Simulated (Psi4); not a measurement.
# BH3O3 (boric acid): wB97X/def2-SVPD

Aim: the vertical singlet–triplet gap of BH3O3 (boric acid) at wB97X/def2-SVPD, from 2 runs. 

The calculation is run with Psi4 1.11.

2 further runs of the same task are left out: 2 set aside as unsound or not needed. Runs told in other sessions of the task aren't counted.

## Step 1: Starting point

BH3O3 has 7 atoms, charge 0, and is taken as a singlet. As SMILES, `OB(O)O`. The shape is that of a PBE0-D4/def2-TZVP optimisation.

Bond lengths: O1–B2 1.366 Å, B2–O3 1.366 Å, B2–O4 1.366 Å, O1–H5 0.960 Å, O3–H6 0.960 Å, O4–H7 0.959 Å. Angles: O1–B2–O3 120.0°, O1–B2–O4 120.0°, O3–B2–O4 120.0°, B2–O1–H5 112.2°, B2–O3–H6 112.2°, B2–O4–H7 112.2°.

## Step 2: Energy and forces at wB97X/def2-SVPD

File job.py:

```python
import psi4

psi4.set_memory('2200 MB')
psi4.set_num_threads(1)
psi4.set_output_file('output.dat', False)

molecule = psi4.geometry("""
0 1
O     -2.51324126    -0.47554958     0.34874896
B      0.00000000     0.00000000    -0.00001890
O      0.81307356     2.41750773    -0.39841096
O      1.70012990    -1.94195815     0.04952972
H     -2.84706138    -2.23858846     0.60958785
H     -0.55314173     3.60962256    -0.39168353
H      3.40022201    -1.37107189    -0.21773424
units bohr
symmetry c1
""")

psi4.set_options({
    'basis': 'def2-SVPD',
    'puream': True,
    'e_convergence': 1e-09,
    'd_convergence': 1e-08,
    'scf_type': 'pk',
    'dft_radial_points': 99,
    'dft_spherical_points': 590,
})

e, wfn = psi4.gradient('wb97x', return_wfn=True)
print('gradient / Eh bohr^-1')
print(e.np.round(6))
print(f'energy = {wfn.energy():.10f} Eh')
```

Launch:

```console
$ python job.py
```

output.dat:

```text
[...]
  Running in c1 symmetry.
[...]
  Nuclear repulsion =  116.439590406713833
[...]
  Multiplicity = 1
[...]
  Nalpha       = 16
  Nbeta        = 16
[...]
    Number of basis functions: 113
[...]
   @RKS iter   1:  -251.96582104392721   -5.56251e-01   7.98851e-03 DIIS/ADIIS
[...]
   @RKS iter  11:  -252.26742254403936   -1.87583e-12   1.02950e-09 DIIS
[...]
    Orbital Energies [Eh]
    ---------------------
    Doubly Occupied:
       1A    -19.224039     2A    -19.224038     3A    -19.223975
       4A     -6.916060     5A     -1.176843     6A     -1.129919
       7A     -1.129915     8A     -0.696545     9A     -0.666256
      10A     -0.666250    11A     -0.535507    12A     -0.500977
      13A     -0.500973    14A     -0.486299    15A     -0.442605
      16A     -0.442603
[...]
  @RKS Final Energy:  -252.26742254403936
   => Energetics <=
    Nuclear Repulsion Energy =            116.4395904067138332
    One-Electron Energy =                -576.8121409512094715
    Two-Electron Energy =                 230.0970733417312601
    DFT Exchange-Correlation Energy =     -21.9919453412749704
    Empirical Dispersion Energy =           0.0000000000000000
    VV10 Nonlocal Energy =                  0.0000000000000000
    Total Energy =                       -252.2674225440393627
[...]
 Multipole Moments:
 ------------------------------------------------------------------------------------
     Multipole            Electronic (a.u.)      Nuclear  (a.u.)        Total (a.u.)
 ------------------------------------------------------------------------------------
 L = 1.  Multiply by 2.5417464519 to convert [e a0] to [Debye]
 Dipole X            :          0.0000218            0.0000186            0.0000405
 Dipole Y            :          0.0000040           -0.0000181           -0.0000141
 Dipole Z            :         -0.0000123            0.0001280            0.0001157
 Magnitude           :                                                    0.0001234
[...]
  -Total Gradient:
     Atom            X                  Y                   Z
    ------   -----------------  -----------------  -----------------
       1        0.001133996361     0.001216394062    -0.000285913091
       2        0.000004473001    -0.000005861452     0.000004572518
       3        0.000485299963    -0.001598110832     0.000143573047
       4       -0.001616805177     0.000400792160     0.000132801983
       5        0.001315113852     0.000153561178    -0.000169694444
       6       -0.000501399894    -0.001221235356     0.000212413603
       7       -0.000824962862     0.001059074563    -0.000037849298
[...]
```

Standard output:

```text
gradient / Eh bohr^-1
[[ 1.134e-03  1.216e-03 -2.860e-04]
 [ 4.000e-06 -6.000e-06  5.000e-06]
 [ 4.850e-04 -1.598e-03  1.440e-04]
 [-1.617e-03  4.010e-04  1.330e-04]
 [ 1.315e-03  1.540e-04 -1.700e-04]
 [-5.010e-04 -1.221e-03  2.120e-04]
 [-8.250e-04  1.059e-03 -3.800e-05]]
energy = -252.2674225440 Eh
```

Run time: 39 s. Hardware: 1 thread of Intel Xeon at 2.60GHz (Ice Lake), shared host; peak memory 0.98 GiB.

## Step 3: The triplet at the same level

File input.json:

```json
{
 "schema_name": "qcschema_input",
 "schema_version": 1,
 "molecule": {
  "schema_name": "qcschema_molecule",
  "schema_version": 2,
  "symbols": ["O", "B", "O", "O", "H", "H", "H"],
  "geometry": [-2.51324126, -0.47554958, 0.34874896, 0.0, 0.0, -1.89e-05, 0.81307356, 2.41750773, -0.39841096, 1.7001299, -1.94195815, 0.04952972, -2.84706138, -2.23858846, 0.60958785, -0.55314173, 3.60962256, -0.39168353, 3.40022201, -1.37107189, -0.21773424],
  "molecular_charge": 0,
  "molecular_multiplicity": 3,
  "fix_symmetry": "c1"
 },
 "driver": "gradient",
 "model": {
  "method": "wb97x",
  "basis": "def2-SVPD"
 },
 "keywords": {
  "reference": "uks",
  "puream": true,
  "e_convergence": 1e-09,
  "d_convergence": 1e-08,
  "scf_type": "pk",
  "dft_radial_points": 99,
  "dft_spherical_points": 590,
  "maxiter": 100,
  "scf_properties": ["QUADRUPOLE", "MAYER_INDICES", "LOWDIN_CHARGES"]
 }
}
```

Launch:

```console
$ psi4 --qcschema input.json -n 1 --memory 2200MB
```

stdout:

```text
[...]
  Running in c1 symmetry.
[...]
  Nuclear repulsion =  116.439590406713833
[...]
  Multiplicity = 3
[...]
  Nalpha       = 17
  Nbeta        = 15
[...]
    Number of basis functions: 113
[...]
   @UKS iter   1:  -251.66365316866322   -2.54083e-01   6.77897e-03 ADIIS/DIIS
[...]
   @UKS iter  33:  -251.90406181432314   -5.69855e-11   6.70043e-09 DIIS
[...]
   @S^2 Observed:                2.008598157E+00
[...]
  @UKS Final Energy:  -251.90406181432314
   => Energetics <=
    Nuclear Repulsion Energy =            116.4395904067138332
    One-Electron Energy =                -576.1755001877866107
    Two-Electron Energy =                 229.7867215422732556
    DFT Exchange-Correlation Energy =     -21.9548735755236031
    Empirical Dispersion Energy =           0.0000000000000000
    VV10 Nonlocal Energy =                  0.0000000000000000
    Total Energy =                       -251.9040618143231427
  UHF NO Occupations:
  HONO-2 :   15  A 1.9983425
  HONO-1 :   16  A 1.0000000
[...]
 Multipole Moments:
 ------------------------------------------------------------------------------------
     Multipole            Electronic (a.u.)      Nuclear  (a.u.)        Total (a.u.)
 ------------------------------------------------------------------------------------
 L = 1.  Multiply by 2.5417464519 to convert [e a0] to [Debye]
 Dipole X            :         -0.6716902            0.0000186           -0.6716716
 Dipole Y            :         -0.1856802           -0.0000181           -0.1856984
 Dipole Z            :          0.1005252            0.0001280            0.1006532
 Magnitude           :                                                    0.7041006
 L = 2.  Multiply by 1.3450342976 to convert [e a0^2] to [Debye ang]
 Quadrupole XX       :       -112.1862288           98.9165294          -13.2696995
 Quadrupole XY       :          2.0278543           -1.4115723            0.6162820
[...]
  -Total Gradient:
     Atom            X                  Y                   Z
    ------   -----------------  -----------------  -----------------
       1        0.090385809725     0.010362994488    -0.011689443197
       2       -0.039449481889    -0.009592393565     0.005733489900
       3       -0.009480648270    -0.074699518305     0.010515472571
       4       -0.040703165848     0.063280968048    -0.003300076598
       5        0.002257087308     0.011725199875    -0.001739453775
       6       -0.003153115449    -0.003235368038     0.000769872953
       7        0.000121203550     0.002159848018    -0.000287527532
[...]
```

The result, in JSON:

```text
{
 "driver": "gradient",
 "model": {
  "method": "wb97x",
  "basis": "def2-SVPD"
 },
 "success": true,
 "return_result": [0.09038580972490537, 0.010362994488252786, -0.011689443197269129, -0.03944948188850589, -0.009592393565090396, 0.005733489899727797, -0.009480648270105863, -0.07469951830514782, 0.01051547257094014, -0.04070316584843066, 0.06328096804814087, -0.003300076598270446, 0.002257087308173547, 0.011725199875013748, -0.0017394537750094335, -0.0031531154490859747, -0.0032353680376429883, 0.0007698729528846167, 0.00012120355045053266, 0.0021598480175417795, -0.0002875275316464934],
 "properties": {
  "calcinfo_nbasis": 113,
  "calcinfo_nmo": 113,
  "calcinfo_nalpha": 17,
  "calcinfo_nbeta": 15,
  "calcinfo_natom": 7,
  "nuclear_repulsion_energy": 116.43959040671383,
  "return_energy": -251.90406181432314,
  "return_gradient": [0.09038580972490537, 0.010362994488252786, -0.011689443197269129, -0.03944948188850589, -0.009592393565090396, 0.005733489899727797, -0.009480648270105863, -0.07469951830514782, 0.01051547257094014, -0.04070316584843066, 0.06328096804814087, -0.003300076598270446, 0.002257087308173547, 0.011725199875013748, -0.0017394537750094335, -0.0031531154490859747, -0.0032353680376429883, 0.0007698729528846167, 0.00012120355045053266, 0.0021598480175417795, -0.0002875275316464934],
  "scf_one_electron_energy": -576.1755001877866,
  "scf_two_electron_energy": 229.78672154227326,
  "scf_xc_energy": -21.954873575523603,
  "scf_dipole_moment": [-0.6716715933397376, -0.1856983808758621, 0.10065321780216754],
  "scf_total_energy": -251.90406181432314,
  "scf_total_gradient": [0.09038580972490537, 0.010362994488252786, -0.011689443197269129, -0.03944948188850589, -0.009592393565090396, 0.005733489899727797, -0.009480648270105863, -0.07469951830514782, 0.01051547257094014, -0.04070316584843066, 0.06328096804814087, -0.003300076598270446, 0.002257087308173547, 0.011725199875013748, -0.0017394537750094335, -0.0031531154490859747, -0.0032353680376429883, 0.0007698729528846167, 0.00012120355045053266, 0.0021598480175417795, -0.0002875275316464934],
  "scf_iterations": 33
 }
}
```

Wall time 1.9 min (1 thread of Intel Xeon at 2.60GHz (Ice Lake), shared host); peak memory 0.99 GiB.

## Step 4: Results

Level: wB97X/def2-SVPD.

| quantity | value |
| --- | --- |
| singlet: total energy | -252.26742 Eh |
| singlet: dipole moment | 0.00 D |
| singlet: HOMO energy | -12.04 eV |
| singlet: LUMO energy | 1.57 eV |
| singlet: HOMO–LUMO gap | 13.61 eV |
| singlet: largest force on an atom | 0.087 eV/Å |
| triplet: total energy | -251.90406 Eh |
| triplet: dipole moment | 1.79 D |
| triplet: HOMO energy (highest over α and β) | -2.36 eV |
| triplet: ⟨S²⟩ | 2.009 |
| triplet: largest force on an atom | 4.717 eV/Å |
| vertical energy of the triplet above the singlet | 9.888 eV |

What this shows: At this shape the triplet lies 9.89 eV (954 kJ/mol) above the singlet.
